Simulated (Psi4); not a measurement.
# [B2H2F2]− (SMILES [BH2-]B(F)F): U-wB97X-D/def2-SVP (sweep point 8)

What is the vertical electron affinity of [B2H2F2]− at U-wB97X-D/def2-SVP (sweep point 8)? 

The results are computed with Psi4 1.11.

4 further runs of the same task are left out: 4 set aside as unsound or not needed.

## (1) The molecule

[B2H2F2]− has 6 atoms, charge -1, and is taken as a doublet. SMILES: `[BH2-]B(F)F`. The shape is that of a GFN2-xTB optimisation.

Bond lengths: B1–B2 1.572 Å, B2–F3 1.417 Å, B2–F4 1.416 Å, B1–H5 1.209 Å, B1–H6 1.208 Å. Angles: B1–B2–F3 127.4°, B1–B2–F4 127.5°, F3–B2–F4 105.1°, B2–B1–H5 123.6°, B2–B1–H6 123.6°, H5–B1–H6 112.7°.

## (2) A single-point energy at U-wB97X-D/def2-SVP (sweep point 8)

calc.py

```python
import psi4

psi4.set_memory('1600 MB')
psi4.set_num_threads(1)
psi4.core.set_output_file('b2f2h2.out', False)

mol = psi4.geometry("""
-1 2
B     -0.61998135     1.42209450    -0.41696807
B      0.52846191    -1.20723264     0.35356776
F     -0.09805789    -3.61209810    -0.64403756
F      2.40528121    -1.68591916     2.20043489
H     -2.22921542     1.67936181    -2.01730154
H      0.01351154     3.40379359     0.52430451
units au
symmetry c1
""")

psi4.set_options({
    'basis': 'def2-SVP',
    'reference': 'uks',
    'puream': True,
    'scf_type': 'pk',
    'dft_radial_points': 250,
    'dft_spherical_points': 1202,
    'maxiter': 150,
})

energy_value = psi4.energy("wb97x-d", molecule=mol)
print(f'wb97x-d energy: {energy_value:.10f} Eh')
```

Command:

```bash
python calc.py
```

b2f2h2.out (excerpt; [...] marks lines left out):

```text
[...]
  Running in c1 symmetry.
[...]
  Nuclear repulsion =   91.248502672931494
[...]
  Multiplicity = 2
[...]
  Nalpha       = 16
  Nbeta        = 15
[...]
    Number of basis functions: 66
[...]
   @UKS iter   1:  -250.29529428851455   -9.62170e-01   7.74350e-03 DIIS/ADIIS
[...]
   @UKS iter   8:  -250.42718017273580   -5.01186e-08   9.47518e-07 DIIS
[...]
   @S^2 Observed:                7.519896298E-01
[...]
    Orbital Energies [Eh]
    ---------------------
    Alpha Occupied:
       1A    -24.583023     2A    -24.582797     3A     -6.703811
       4A     -6.591389     5A     -1.059326     6A     -1.024685
       7A     -0.433886     8A     -0.380333     9A     -0.362263
      10A     -0.331618    11A     -0.308269    12A     -0.283209
      13A     -0.260343    14A     -0.183784    15A     -0.182700
      16A     -0.036539
    Alpha Virtual:
      17A      0.342373    18A      0.389631    19A      0.396351
      20A      0.432951    21A      0.492701    22A      0.503032
      23A      0.522578    24A      0.576045    25A      0.610461
[...]
  @UKS Final Energy:  -250.42718017273580
   => Energetics <=
    Nuclear Repulsion Energy =             91.2485026729314939
    One-Electron Energy =                -534.5746042968988831
    Two-Electron Energy =                 213.8511222150165452
    DFT Exchange-Correlation Energy =     -20.9510609083172490
    Empirical Dispersion Energy =          -0.0011398554677147
    VV10 Nonlocal Energy =                  0.0000000000000000
    Total Energy =                       -250.4271801727358024
[...]
 Multipole Moments:
 ------------------------------------------------------------------------------------
     Multipole            Electronic (a.u.)      Nuclear  (a.u.)        Total (a.u.)
 ------------------------------------------------------------------------------------
 L = 1.  Multiply by 2.5417464519 to convert [e a0] to [Debye]
 Dipole X            :          2.1437295           -1.5402047            0.6035248
 Dipole Y            :         -4.9131550            3.5327916           -1.3803634
 Dipole Z            :          1.4434865           -1.0375927            0.4058938
 Magnitude           :                                                    1.5602548
[...]
```

On the terminal:

```text
wb97x-d energy: -250.4271801727 Eh
```

Run time: 44 s. Hardware: 1 thread of Intel Xeon Platinum 8488C (Sapphire Rapids), shared host; peak memory 1.3 GiB.

## (3) Singlet [B2H2F2]2−

calc.py

```python
import psi4

psi4.set_memory(1600000000)
psi4.set_num_threads(1)
psi4.set_output_file('run.log', False)

m = psi4.geometry("""
-2 1
B     -0.61998135     1.42209450    -0.41696807
B      0.52846191    -1.20723264     0.35356776
F     -0.09805789    -3.61209810    -0.64403756
F      2.40528121    -1.68591916     2.20043489
H     -2.22921542     1.67936181    -2.01730154
H      0.01351154     3.40379359     0.52430451
units au
symmetry c1
""")

psi4.set_options(dict(reference='rks', puream=True, scf_type='pk', dft_radial_points=250, dft_spherical_points=1202))

e, wfn = psi4.energy("wb97x-d/def2-SVP", molecule=m, return_wfn=True)
print(f'wb97x-d/def2-SVP energy: {e:.10f} Eh')
```

Command:

```bash
python calc.py
```

run.log (excerpt; [...] marks lines left out):

```text
[...]
  Running in c1 symmetry.
[...]
  Nuclear repulsion =   91.248502672931494
[...]
  Multiplicity = 1
[...]
  Nalpha       = 16
  Nbeta        = 16
[...]
    Number of basis functions: 66
[...]
   @RKS iter   1:  -249.88866106022056   -5.55537e-01   1.06857e-02 ADIIS/DIIS
[...]
   @RKS iter   8:  -250.20336881747008   -6.58386e-08   6.63417e-07 DIIS
[...]
    Orbital Energies [Eh]
    ---------------------
    Doubly Occupied:
       1A    -24.356838     2A    -24.356599     3A     -6.437422
       4A     -6.325150     5A     -0.834900     6A     -0.801306
       7A     -0.204004     8A     -0.139611     9A     -0.130015
      10A     -0.105635    11A     -0.075097    12A     -0.061707
      13A     -0.042327    14A      0.062655    15A      0.083653
      16A      0.239613
[...]
  @RKS Final Energy:  -250.20336881747008
   => Energetics <=
    Nuclear Repulsion Energy =             91.2485026729314939
    One-Electron Energy =                -541.5859981613248237
    Two-Electron Energy =                 221.2128199495767262
    DFT Exchange-Correlation Energy =     -21.0775534231857655
    Empirical Dispersion Energy =          -0.0011398554677147
    VV10 Nonlocal Energy =                  0.0000000000000000
    Total Energy =                       -250.2033688174700785
[...]
 Multipole Moments:
 ------------------------------------------------------------------------------------
     Multipole            Electronic (a.u.)      Nuclear  (a.u.)        Total (a.u.)
 ------------------------------------------------------------------------------------
 L = 1.  Multiply by 2.5417464519 to convert [e a0] to [Debye]
 Dipole X            :          3.0334165           -1.5402047            1.4932117
 Dipole Y            :         -6.9568336            3.5327916           -3.4240420
 Dipole Z            :          2.0440878           -1.0375927            1.0064951
 Magnitude           :                                                    3.8686919
[...]
```

Standard output:

```text
wb97x-d/def2-SVP energy: -250.2033688175 Eh
```

Run time: 31 s. Hardware: 1 thread of Intel Xeon Platinum 8488C (Sapphire Rapids), shared host; peak memory 1.3 GiB.

## (4) Results

Level: U-wB97X-D/def2-SVP (sweep point 8).

| quantity | value |
| --- | --- |
| doublet [B2H2F2]−: total energy | -250.42718 Eh |
| doublet [B2H2F2]−: HOMO energy (highest over α and β) | -0.99 eV |
| doublet [B2H2F2]−: LUMO energy (lowest over α and β) | 5.60 eV |
| doublet [B2H2F2]−: dispersion energy | -2.99 kJ/mol |
| doublet [B2H2F2]−: ⟨S²⟩ | 0.752 |
| singlet [B2H2F2]2−: total energy | -250.20337 Eh |
| singlet [B2H2F2]2−: HOMO energy | 6.52 eV |
| singlet [B2H2F2]2−: LUMO energy | 15.87 eV |
| singlet [B2H2F2]2−: HOMO–LUMO gap (to an unbound level, set by the basis) | 9.35 eV |
| singlet [B2H2F2]2−: dispersion energy | -2.99 kJ/mol |
| vertical electron affinity (to the singlet dianion) | -6.090 eV |

**Reading.** The dianion lies 6.09 eV (140 kcal/mol) above the anion: the electron isn't bound at this level, and such a value depends on the basis. Without diffuse functions anions come out too high. The HOMO (singlet [B2H2F2]2−) lies at positive energy, 6.52 eV; only total energies tell whether the electron is bound.
